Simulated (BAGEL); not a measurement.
**CH6GaN (SMILES [CH3][GaH][NH2]) at HF/6-31G(d) (density fitting with qzvpp-jkfit, spherical functions)**

Aim: the energy change on altering one bond length of CH6GaN at HF/6-31G* (density fitting with qzvpp-jkfit, spherical functions), from 2 runs. 

Program for the calculation: BAGEL 1.2.2.

1 further run of the same task is left out (it didn't finish). Runs told in other sessions of the task aren't counted.

### Step 1. Starting point

The species is CH6GaN (9 atoms), meant as a singlet with charge 0. As SMILES, `[CH3][GaH][NH2]`. The coordinates come from a PBE0-D4/def2-TZVP relaxation.

Bond lengths: C1–Ga2 1.962 Å, Ga2–N3 1.819 Å, C1–H4 1.093 Å, C1–H5 1.093 Å, C1–H6 1.091 Å, Ga2–H7 1.566 Å, N3–H8 1.006 Å, N3–H9 1.006 Å. Some angles: C1–Ga2–N3 118.1°, C1–Ga2–H7 126.4°, N3–Ga2–H7 115.5°, Ga2–C1–H4 110.4°, Ga2–C1–H5 110.5°, Ga2–C1–H6 111.7°, Ga2–N3–H8 124.0°, Ga2–N3–H9 124.3°, H4–C1–H5 107.2°, H4–C1–H6 108.5°.

### Step 2. The energy at HF/6-31G(d) (density fitting with qzvpp-jkfit, spherical functions)

calc.json

```json
{ "bagel": [

{
  "title": "molecule",
  "basis": "6-31gs.json",
  "df_basis": "qzvpp-jkfit",
  "angstrom": true,
  "geometry": [
    { "atom": "C", "xyz": [   -0.279100,    0.944700,   -1.124800 ] },
    { "atom": "Ga", "xyz": [    0.513400,   -0.531900,   -0.104400 ] },
    { "atom": "N", "xyz": [   -0.068200,   -0.807600,    1.596800 ] },
    { "atom": "H", "xyz": [   -0.756000,    0.568300,   -2.033100 ] },
    { "atom": "H", "xyz": [    0.493400,    1.652200,   -1.435600 ] },
    { "atom": "H", "xyz": [   -1.026300,    1.483500,   -0.540100 ] },
    { "atom": "H", "xyz": [    1.617900,   -1.521300,   -0.608700 ] },
    { "atom": "H", "xyz": [    0.276500,   -1.536600,    2.197700 ] },
    { "atom": "H", "xyz": [   -0.771600,   -0.251300,    2.052200 ] }
  ]
},
{ "title": "hf" },
{ "title": "print", "file": "orbitals.molden", "orbitals": true }

]}
```

The basis set 6-31G* is read from a file made from the Basis Set Exchange's data (not shown).

Started as:

```sh
BAGEL_NUM_THREADS=1 BAGEL calc.json > calc.out
```

The program printed:

```text
* using 1 threads per process

  ===============================================================
  ===============================================================

  *** Geometry ***

  { "atom" : "C", "xyz" : [     -0.527423,      1.785224,     -2.125564 ] },
  { "atom" : "Ga", "xyz" : [      0.970185,     -1.005145,     -0.197287 ] },
  { "atom" : "N", "xyz" : [     -0.128879,     -1.526143,      3.017515 ] },
  { "atom" : "H", "xyz" : [     -1.428633,      1.073931,     -3.842002 ] },
  { "atom" : "H", "xyz" : [      0.932391,      3.122206,     -2.712891 ] },
  { "atom" : "H", "xyz" : [     -1.939426,      2.803409,     -1.020641 ] },
  { "atom" : "H", "xyz" : [      3.057388,     -2.874840,     -1.150276 ] },
  { "atom" : "H", "xyz" : [      0.522509,     -2.903753,      4.153051 ] },
  { "atom" : "H", "xyz" : [     -1.458113,     -0.474888,      3.878096 ] },

  Number of auxiliary basis functions:      526

  Since a DF basis is specified, we compute 2- and 3-index integrals:
    o Being stored without compression. Storage requirement is 0.022 GB

  Number of basis functions:       72
  Number of electrons      :       50

    * METHOD: MOLECULE                             0.23

  *** RHF ***

  === Nuclear Repulsion ===
   188.6306445280

      * DIIS with orbital gradients will be used.

  === RHF iteration (6-31gs.json) ===
      0      -2018.57190712          0.02239704           0.05
      1      -2018.70626308          0.01391647           0.05
      2      -2018.77518557          0.00162764           0.05
      3      -2018.77652724          0.00058575           0.05
      4      -2018.77666435          0.00008866           0.05
      5      -2018.77666906          0.00003782           0.05
      6      -2018.77666966          0.00001419           0.05
      7      -2018.77666984          0.00000289           0.05
      8      -2018.77666985          0.00000074           0.05
      9      -2018.77666985          0.00000040           0.05
     10      -2018.77666985          0.00000011           0.05
     11      -2018.77666985          0.00000003           0.05
     12      -2018.77666985          0.00000001           0.05
    * SCF iteration converged.

    * Permanent dipole moment:
           (    0.178003,    -0.115300,    -0.162169) a.u.

    * METHOD: HF                                   0.76

    * METHOD: PRINT                                0.01

  ===============================================================
```

Wall time 1.1 s (1 thread of Arm Neoverse V2, shared host); peak memory 0.12 GiB.

### Step 3. The distorted shape at the same level

hf.json

```json
{ "bagel" : [

{
  "title" : "molecule",
  "basis" : "6-31gs.json",
  "df_basis" : "qzvpp-jkfit",
  "angstrom" : true,
  "geometry" : [
    { "atom" : "C", "xyz" : [    0.186181,    1.165260,   -2.485763 ] },
    { "atom" : "Ga", "xyz" : [    0.978681,   -0.311340,   -1.465363 ] },
    { "atom" : "N", "xyz" : [   -0.068200,   -0.807600,    1.596800 ] },
    { "atom" : "H", "xyz" : [   -0.290719,    0.788860,   -3.394063 ] },
    { "atom" : "H", "xyz" : [    0.958681,    1.872760,   -2.796563 ] },
    { "atom" : "H", "xyz" : [   -0.561019,    1.704060,   -1.901063 ] },
    { "atom" : "H", "xyz" : [    2.083181,   -1.300740,   -1.969663 ] },
    { "atom" : "H", "xyz" : [    0.276500,   -1.536600,    2.197700 ] },
    { "atom" : "H", "xyz" : [   -0.771600,   -0.251300,    2.052200 ] }
  ]
},
{ "title" : "hf" },
{ "title" : "print", "file" : "orbitals.molden", "orbitals" : true }

]}
```

The basis set 6-31G* is read from a file made from the Basis Set Exchange's data (not shown).

Started as:

```sh
BAGEL_NUM_THREADS=1 BAGEL hf.json > hf.out
```

The program printed:

```text
* using 1 threads per process

  ===============================================================
  ===============================================================

  *** Geometry ***

  { "atom" : "C", "xyz" : [      0.351831,      2.202022,     -4.697411 ] },
  { "atom" : "Ga", "xyz" : [      1.849439,     -0.588347,     -2.769135 ] },
  { "atom" : "N", "xyz" : [     -0.128879,     -1.526143,      3.017515 ] },
  { "atom" : "H", "xyz" : [     -0.549379,      1.490729,     -6.413850 ] },
  { "atom" : "H", "xyz" : [      1.811645,      3.539003,     -5.284738 ] },
  { "atom" : "H", "xyz" : [     -1.060172,      3.220207,     -3.592488 ] },
  { "atom" : "H", "xyz" : [      3.936642,     -2.458042,     -3.722124 ] },
  { "atom" : "H", "xyz" : [      0.522509,     -2.903753,      4.153051 ] },
  { "atom" : "H", "xyz" : [     -1.458113,     -0.474888,      3.878096 ] },

  Number of auxiliary basis functions:      526

  Since a DF basis is specified, we compute 2- and 3-index integrals:
    o Being stored without compression. Storage requirement is 0.022 GB

  Number of basis functions:       72
  Number of electrons      :       50

    * METHOD: MOLECULE                             0.23

  *** RHF ***

  === Nuclear Repulsion ===
   152.1069269687

      * DIIS with orbital gradients will be used.

  === RHF iteration (6-31gs.json) ===
      0      -2018.25413828          0.02540932           0.05
      1      -2017.03202915          0.05059006           0.05
      2      -2018.54927090          0.00719629           0.05
      3      -2018.57950603          0.00257097           0.05
      4      -2018.58429430          0.00111769           0.05
      5      -2018.58593408          0.00054301           0.05
      6      -2018.58645765          0.00034569           0.05
      7      -2018.58685254          0.00009812           0.05
      8      -2018.58689258          0.00001843           0.05
      9      -2018.58689366          0.00000523           0.05
     10      -2018.58689371          0.00000184           0.05
     11      -2018.58689371          0.00000045           0.05
     12      -2018.58689371          0.00000019           0.05
     13      -2018.58689371          0.00000014           0.05
     14      -2018.58689371          0.00000010           0.05
     15      -2018.58689371          0.00000008           0.05
     16      -2018.58689371          0.00000004           0.05
     17      -2018.58689371          0.00000002           0.05
     18      -2018.58689371          0.00000001           0.05
    * SCF iteration converged.

    * Permanent dipole moment:
           (   -0.622398,    -0.665425,     2.487618) a.u.

    * METHOD: HF                                   1.05

    * METHOD: PRINT                                0.01

  ===============================================================
```

Wall time 1.4 s (1 thread of Arm Neoverse V2, shared host); peak memory 0.12 GiB.

### Step 4. Results

Level: HF/6-31G* (density fitting with qzvpp-jkfit, spherical functions).

| quantity | value |
| --- | --- |
| first shape: total energy | -2018.77667 Eh |
| first shape: dipole moment | 0.68 D |
| first shape: HOMO energy | -10.34 eV |
| first shape: LUMO energy | 2.41 eV |
| first shape: HOMO–LUMO gap | 12.76 eV |
| distorted shape: total energy | -2018.58689 Eh |
| distorted shape: dipole moment | 6.73 D |
| distorted shape: HOMO energy | -7.03 eV |
| distorted shape: LUMO energy | 0.46 eV |
| distorted shape: HOMO–LUMO gap | 7.49 eV |
| energy change with the Ga2–N3 bond stretched from 1.819 to 3.274 Å | 5.164 eV |

In words: With the Ga2–N3 bond stretched from 1.819 to 3.274 Å the energy rises by 5.16 eV (119 kcal/mol). The first shape isn't relaxed at this level, so the change isn't measured from a minimum. A restricted reference can't describe the breaking bond well at this length.
